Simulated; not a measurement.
# MnZn3: one candidate structure

Aim: relax MnZn3 from this start, A15 type (Pm-3n, No. 223), and see where it ends.

Computed with an electronic-structure code (DFT PBE, scalar-relativistic, plane waves, PAW, unless a step's input says otherwise).

## 1. The starting structure

It takes space group Pm-3n (No. 223, cubic). The conventional cell has a = 4.863 Å, b = 4.863 Å, c = 4.863 Å, α = 90.00°, β = 90.00°, γ = 90.00°. Mn (site symmetry m-3) has 12 Zn at 2.72 Å as nearest neighbours. Zn (site symmetry -4m2) is surrounded by 2 Zn at 2.43 Å and 4 Mn at 2.72 Å.

Coordinates:

```cif
data_structure
_symmetry_space_group_name_H-M 'Pm-3n'
_symmetry_Int_Tables_number 223
_cell_length_a 4.8628
_cell_length_b 4.8628
_cell_length_c 4.8628
_cell_angle_alpha 90.000
_cell_angle_beta 90.000
_cell_angle_gamma 90.000
_cell_volume 114.99
loop_
_atom_site_label
_atom_site_type_symbol
_atom_site_symmetry_multiplicity
_atom_site_Wyckoff_symbol
_atom_site_fract_x
_atom_site_fract_y
_atom_site_fract_z
_atom_site_occupancy
Mn1 Mn 2 a 0.00000 0.00000 0.00000 1
Zn1 Zn 6 c 0.00000 0.50000 0.25000 1
```

## 2. A first look at the start

input.yaml reads:

```yaml
crystal:
  lattice:
    - [4.862843601, 0.0, 0.0]
    - [0.0, 4.862843601, 0.0]
    - [0.0, 0.0, 4.862843601]
  atoms:
    - { symbol: Mn, position: [0.0, 0.0, 0.0], spin: 4.0 }
    - { symbol: Mn, position: [0.5, 0.5, 0.5], spin: 4.0 }
    - { symbol: Zn, position: [0.0, 0.5, 0.25] }
    - { symbol: Zn, position: [0.0, 0.5, 0.75] }
    - { symbol: Zn, position: [0.25, 0.0, 0.5] }
    - { symbol: Zn, position: [0.75, 0.0, 0.5] }
    - { symbol: Zn, position: [0.5, 0.75, 0.0] }
    - { symbol: Zn, position: [0.5, 0.25, 0.0] }
basis:
  ecutwfc: 420
kpoints:
  mp_grid: { grid: [4, 4, 4] }
hamiltonian:
  xc: pbe
scf:
  occupations: { method: gaussian, width: 0.1 }
  lower_state_search: "off"
output:
  forces: true
  stress: true
  eigenvalues: true
  populations: true
magnetization:
  spin_polarized: true
```

Launch:

```bash
> dft run input.yaml --threads 1 --pin off --max-ram 2560MiB --backend cpu --events-out ev --progress --plain --runs-dir out
```

The log of the run:

```text
Warning: RAYON_NUM_THREADS=1 ignored (pool sized by the plan → 1); use --threads N
Engine: dft, x86_64-unknown-linux-gnu
Pseudopotentials: kind: paw
Pseudopotential: Mn, paw, valence charge 15, recommended cutoff 420 eV (normal), Mn.paw
Pseudopotential: Zn, paw, valence charge 12, recommended cutoff 420 eV (normal), Zn.paw
Functional definition: PBE
  parameter kappa = 0.804
  parameter beta = 0.06672455060314922
  exchange = pbe_x(kappa = kappa, mu = beta*pi^2/3)
  correlation = pbe_c(beta = beta)
Crystal: 8 atoms, lattice volume = 114.993 Å³
Basis set: ecut = 420 eV, 2301 PW (Γ), exchange–correlation on 72×72×72 points (8 copies of the dense FFT grid, shifted against one another)
Bands: 66, of which v1, the nominal top of the filled ones, is band 51 counted from 1 (50 counted from 0)
Symmetry: 48 space group operations
Space group: Pm-3n (ITA 223), of the structure as read, at distance tolerance 4.9e-5 Å
Magnetic group: BNS 223.104 (UNI 1606), of the structure as read, at distance tolerance 4.9e-5 Å
k-points: 10 of 64
Non-local potential: Mn, projectors of the file, l = 0: 3, l = 1: 2, l = 2: 3, l = 3: 1
Non-local potential: Zn, projectors of the file, l = 0: 2, l = 1: 2, l = 2: 3, l = 3: 1
PAW form: soft (Blöchl's): semilocal exchange-correlation on the pseudo side does not see the compensation charge
PAW one-centre angular grid: Mn, 590 points (default); XC on 64 Gauss nodes
PAW one-centre angular grid: Zn, 590 points (default); XC on 64 Gauss nodes
Initial density: superposition of atomic densities (chi_scale 0.1, normalization cell)
Starting moments: Σ|m| = 8 μB on 2 of 8 sites
Initial wavefunctions: pseudopotential atomic-orbital guess
Functional: x = pbe(κ = 0.804, μ = 0.2195149727645171), c = pbe(β = 0.06672455060314922)
SCF iter   1: F=—  HF=-27713.779248 eV  |F-HF|=—  |Δ(HF+E_count)|=         —  Δρ=9.77e-2 (↑4.42e-2 ↓9.77e-2)  dr2=2.68e1  dr2_m=1.12e0  M=6.166 μB ∫|m|=6.476 μB  β_m=0.30  ethr=3.10e-3  ⟨swp⟩=7.2  Hψ=4996  notcnv=0  defer=8
preconditioner: auto → Kerker (q_TF=auto, 2.674 Å⁻¹)  [metal: Δε(μ)=0.050 eV  Ē_g=9.002 eV  σ=0.100 eV  W_gap=0.27  n_scr=32 (ndim 8)  ℏωp=32.1 eV  f_vac=0.000  D(μ)=7.17/eV (n_scr^D=80)]
spin=Collinear: Kerker preconditioning applied to the charge; magnetization (m = ρ↑ − ρ↓) channel mixes plain (no charge-response kernel on spin).
SCF iter   2: F=—  HF=-27711.083986 eV  |F-HF|=—  |Δ(HF+E_count)|=    2.70e0  Δρ=3.55e-2 (↑3.55e-2 ↓1.54e-2)  dr2=1.84e0  dr2_m=1.68e-1  M=7.609 μB ∫|m|=7.896 μB  β_m=0.30  ethr=3.10e-3  ⟨swp⟩=3.0  Hψ=2766  notcnv=0  defer=146
Mixer restart at iter 2: flushing history
spin-set hold released at iteration 2 (the charge has settled, or the pull on large starting moments outlasts its swing): the magnetisation degrees of freedom join the quasi-Newton model from the next iteration; the mixer history was flushed
SCF iter   3: F=—  HF=-27710.698510 eV  |F-HF|=—  |Δ(HF+E_count)|=   3.85e-1  Δρ=1.81e-2 (↑1.42e-2 ↓1.81e-2)  dr2=1.17e0  dr2_m=1.28e-1  M=7.084 μB ∫|m|=7.568 μB  β_m=0.36  ethr=1.81e-3  ⟨swp⟩=2.7  Hψ=1956  notcnv=0  defer=135
SCF iter   4: F=—  HF=-27710.524568 eV  |F-HF|=—  |Δ(HF+E_count)|=   1.74e-1  Δρ=1.28e-2 (↑1.28e-2 ↓8.32e-3)  dr2=4.12e-1  dr2_m=3.69e-2  M=7.247 μB ∫|m|=7.709 μB  β_m=0.59  ethr=1.15e-3  ⟨swp⟩=1.9  Hψ=1502  notcnv=0  defer=135
SCF iter   5: F=—  HF=-27710.369828 eV  |F-HF|=—  |Δ(HF+E_count)|=   1.55e-1  Δρ=3.96e-3 (↑2.75e-3 ↓3.96e-3)  dr2=2.86e-2  dr2_m=1.76e-3  M=7.284 μB ∫|m|=7.786 μB  β_m=0.80  ethr=4.04e-4  ⟨swp⟩=2.6  Hψ=2478  notcnv=0  defer=138
SCF iter   6: F=—  HF=-27710.386905 eV  |F-HF|=—  |Δ(HF+E_count)|=   1.71e-2  Δρ=3.17e-3 (↑2.98e-3 ↓3.17e-3)  dr2=1.78e-2  dr2_m=9.30e-4  M=7.306 μB ∫|m|=7.802 μB  β_m=0.63  ethr=2.80e-5  ⟨swp⟩=2.0  Hψ=2399  notcnv=0  defer=138
SCF iter   7: F=—  HF=-27710.377747 eV  |F-HF|=—  |Δ(HF+E_count)|=   9.16e-3  Δρ=8.03e-4 (↑8.03e-4 ↓3.95e-4)  dr2=1.49e-3  dr2_m=7.80e-5  M=7.296 μB ∫|m|=7.797 μB  β_m=0.70  ethr=1.74e-5  ⟨swp⟩=2.0  Hψ=1991  notcnv=0  defer=138
SCF iter   8: F=—  HF=-27710.377823 eV  |F-HF|=—  |Δ(HF+E_count)|=   7.63e-5  Δρ=5.18e-4 (↑5.18e-4 ↓2.35e-4)  dr2=7.25e-4  dr2_m=2.57e-5  M=7.305 μB ∫|m|=7.804 μB  β_m=0.85  ethr=1.46e-6  ⟨swp⟩=1.1  Hψ=1201  notcnv=0  defer=138
SCF iter   9: F=—  HF=-27710.377828 eV  |F-HF|=—  |Δ(HF+E_count)|=   4.83e-6  Δρ=2.86e-4 (↑7.96e-5 ↓2.86e-4)  dr2=6.89e-5  dr2_m=3.10e-5  M=7.326 μB ∫|m|=7.818 μB  β_m=0.92  ethr=7.11e-7  ⟨swp⟩=1.9  Hψ=1287  notcnv=0  defer=138
SCF iter  10: F=—  HF=-27710.377828 eV  |F-HF|=—  |Δ(HF+E_count)|=   2.44e-7  Δρ=6.48e-5 (↑6.48e-5 ↓6.15e-5)  dr2=1.32e-5  dr2_m=1.69e-7  M=7.329 μB ∫|m|=7.820 μB  β_m=0.96  ethr=6.76e-8  ⟨swp⟩=1.9  Hψ=1403  notcnv=0  defer=138
SCF iter  11: F=—  HF=-27710.377827 eV  |F-HF|=—  |Δ(HF+E_count)|=   9.38e-7  Δρ=1.75e-5 (↑1.75e-5 ↓1.27e-5)  dr2=5.07e-7  dr2_m=2.48e-8  M=7.330 μB ∫|m|=7.821 μB  β_m=0.98  ethr=1.29e-8  ⟨swp⟩=1.9  Hψ=1269  notcnv=0  defer=138
SCF iter  12: F=-27710.377827 eV  HF=-27710.377827 eV  |F-HF|=3.60e-8  |Δ(HF+E_count)|=   1.10e-7  Δρ=3.79e-6 (↑2.35e-6 ↓3.79e-6)  dr2=4.21e-8  dr2_m=2.63e-9  M=7.330 μB ∫|m|=7.821 μB  ethr=9.80e-11  ⟨swp⟩=11.2  Hψ=6868  notcnv=0
SCF 1 converged in 12 iterations: F = -27710.377827 eV  dr2 = 4.21e-8
SCF converged after 12 iterations
Magnetization: 7.3301 μB (54.6650 up, 47.3350 down)
Absolute magnetization: 7.8189 μB (∫|ρ↑−ρ↓|, with the PAW one-centre terms)
Spin contamination: 0.4071 ħ² per cell (⟨S²⟩ above its minimum at these occupations)
Per-site moments (μB) at R_I (Å): [(3.4968481408981003, 1.1213450382529173), (3.496848140898098, 1.1213450382529173), (-0.007165637425184706, 1.00296149270625), (-0.007165637425184825, 1.00296149270625), (-0.007165637425184223, 1.00296149270625), (-0.007165637425184938, 1.00296149270625), (-0.007165637425185041, 1.00296149270625), (-0.00716563742518502, 1.00296149270625)]
Free energy (F): -27710.377827 eV
Harris-Foulkes:  -27710.377827 eV  (|F-HF|=3.60e-8)
Internal energy: -27710.341196 eV  (E = F + TS)
E sigma→0 (E₀):  -27710.359512 eV
Entropy (-TS):   -0.036631 eV (-4.579 meV/atom)
Fermi energy:    12.514072 eV
--- Per-component energies (eV) ---
  E_band       = -137.559353
  E_kinetic    = 1395.720144
  E_local      = -12867.695576  (includes V_loc(G=0)·N_el)
  E_nonlocal   = 4154.057612
  E_hartree    = 5369.008902
  E_xc         = -1054.538684
  E_vxc        = -607.784713  (∫ρ·V_xc dr)
  E_paw        = -13550.992963  (= ΣΔE_a)
  E_vpaw       = -2949.869611  (= ΣTr[D̂ρ^β])
  E_aug_tail   = -0.002104  (compensation charges beyond the density's cutoff)
  E_ewald      = -11155.898528
  E_smearing   = -0.036631  (= −TS)
  E_closure    = -0.000000  (closes the sum)
  Σ components = -27710.377827   (vs F -27710.377827, Δ=0.00e0)
--- Forces (eV/Å), atoms counted from 1 ---
  atom   1  Mn     0.00000000    -0.00000000     0.00000000
  atom   2  Mn     0.00000000    -0.00000000    -0.00000000
  atom   3  Zn    -0.00000000    -0.00000000    -0.00000000
  atom   4  Zn     0.00000000     0.00000000    -0.00000000
  atom   5  Zn    -0.00000000    -0.00000000     0.00000000
  atom   6  Zn    -0.00000000     0.00000000    -0.00000000
  atom   7  Zn     0.00000000     0.00000000     0.00000000
  atom   8  Zn    -0.00000000    -0.00000000     0.00000000
  max |Σ_I F_I| component: 4.18e-17 eV/Å
--- Stress (GPa, compression-positive) ---
        4.475894      -0.000000       0.000000
        0.000000       4.475894      -0.000000
        0.000000      -0.000000       4.475894
  P = ⅓ Tr σ = 4.4759 GPa (44.759 kbar)
--- Band table (eV; the first three rows and the last of 20) ---
  k-point 0 ↑: bands = ["-68.4338", "-68.4337", "-37.1938", "-37.1938", "-37.1938", "-37.1931", "-37.1931", "-37.1931", "2.3983", "4.1960", "4.1960", "4.4992", "4.5733", "4.5733", "4.5733", "4.7976", "4.8605", "4.8605", "4.8605", "4.9823", "5.1300", "5.1300", "5.1300", "5.1339", "5.1339", "5.4660", "5.4660", "5.4660", "5.6257", "5.6257", "5.6635", "5.6635", "5.6635", "5.6698", "5.6698", "5.6698", "5.6720", "5.6720", "5.6720", "7.7377", "7.7377", "9.5391", "9.5391", "9.5391", "9.7780", "9.7780", "9.7780", "9.9310", "9.9310", "10.1818", "10.1818", "10.1818", "11.1059", "12.3711", "12.3711", "15.5821", "15.5821", "16.4407", "16.4407", "16.4407", "16.4886", "16.4886", "16.4886", "17.8145", "17.8145", "17.8145"]
  k-point 1 ↑: bands = ["-68.4338", "-68.4337", "-37.1938", "-37.1937", "-37.1937", "-37.1932", "-37.1932", "-37.1932", "2.7997", "4.1542", "4.3288", "4.4975", "4.5909", "4.6228", "4.6228", "4.7462", "4.9175", "4.9175", "4.9468", "5.0119", "5.0446", "5.0446", "5.1231", "5.1345", "5.2001", "5.4146", "5.4321", "5.4321", "5.4552", "5.4995", "5.4995", "5.5650", "5.5828", "5.6732", "5.6732", "5.7007", "5.7092", "5.8143", "5.8143", "6.5438", "7.9802", "9.2575", "9.3198", "9.3198", "9.7011", "9.8095", "9.8095", "9.8533", "10.0907", "10.1375", "10.8061", "10.8061", "11.6131", "12.3714", "13.6364", "13.7079", "14.3677", "14.3677", "14.4254", "16.9503", "16.9503", "17.4952", "18.1134", "19.3648", "20.3595", "20.3595"]
  k-point 2 ↑: bands = ["-68.4338", "-68.4338", "-37.1936", "-37.1936", "-37.1934", "-37.1934", "-37.1934", "-37.1934", "3.7704", "3.7704", "4.4364", "4.4364", "4.6862", "4.6862", "4.7163", "4.7163", "4.9485", "4.9485", "5.0150", "5.0150", "5.0290", "5.0290", "5.0786", "5.0786", "5.2471", "5.2471", "5.2872", "5.2872", "5.4034", "5.4034", "5.4624", "5.4624", "5.5398", "5.5398", "5.6782", "5.6782", "5.7215", "5.7215", "5.8827", "5.8827", "8.6423", "8.6423", "9.2177", "9.2177", "9.7926", "9.7926", "10.0108", "10.0108", "10.1395", "10.1395", "11.7536", "11.7536", "11.9740", "11.9740", "12.5922", "12.5922", "12.9149", "12.9149", "18.0349", "18.0349", "18.2071", "18.2071", "18.4146", "18.4146", "19.0502", "19.0502"]
  k-point 9 ↓: bands = ["-64.7340", "-64.7340", "-33.5613", "-33.5613", "-33.5613", "-33.5613", "-33.5613", "-33.5613", "4.9076", "4.9076", "4.9076", "4.9076", "4.9076", "4.9076", "4.9955", "4.9955", "4.9955", "4.9955", "4.9955", "4.9955", "5.0444", "5.0444", "5.1392", "5.1392", "5.1392", "5.1392", "5.1838", "5.1838", "5.1838", "5.1838", "5.1838", "5.1838", "5.5122", "5.5122", "5.5122", "5.5122", "5.5122", "5.5122", "7.6203", "7.6203", "7.6203", "7.6203", "7.6203", "7.6203", "9.4063", "9.4063", "12.9797", "12.9797", "12.9797", "12.9797", "13.7525", "13.7525", "13.7525", "13.7525", "13.7525", "13.7525", "20.5051", "20.5051", "20.5051", "20.5051", "20.5051", "20.5051", "21.3230", "21.3230", "21.3230", "21.3230"]
--- Löwdin populations: 8 sites ---
  site symbol       q [e]    m [muB]
     0     Mn     15.2119     3.6899
     1     Mn     15.2119     3.6899
     2     Zn     11.3632    -0.0236
     3     Zn     11.3632    -0.0236
     4     Zn     11.3632    -0.0236
     5     Zn     11.3632    -0.0236
     6     Zn     11.3632    -0.0236
     7     Zn     11.3632    -0.0236
  spilling = 0.033303 (of n_electrons = 102.000000)
```

It took 7.6 s on 1 thread of Intel Xeon 6975P-C (Granite Rapids), shared host; peak memory 0.52 GiB.

Per atom:

```
atom  moment in the atom's sphere (μB)  Löwdin electrons
 Mn1                              3.50             15.21
 Mn2                              3.50             15.21
 Zn3                             -0.01             11.36
 Zn4                             -0.01             11.36
 Zn5                             -0.01             11.36
 Zn6                             -0.01             11.36
 Zn7                             -0.01             11.36
 Zn8                             -0.01             11.36
```

The Löwdin counts miss 3.40 of the 102 electrons, which the atomic orbitals do not span, so they are no charges.

The probe gives pressure 4.5 GPa, largest force 0.00 eV/Å, gap on this mesh none (metal). Stress or forces are large, so a loose relaxation on a coarse mesh comes first.

(Continued in part 2 of 4.)
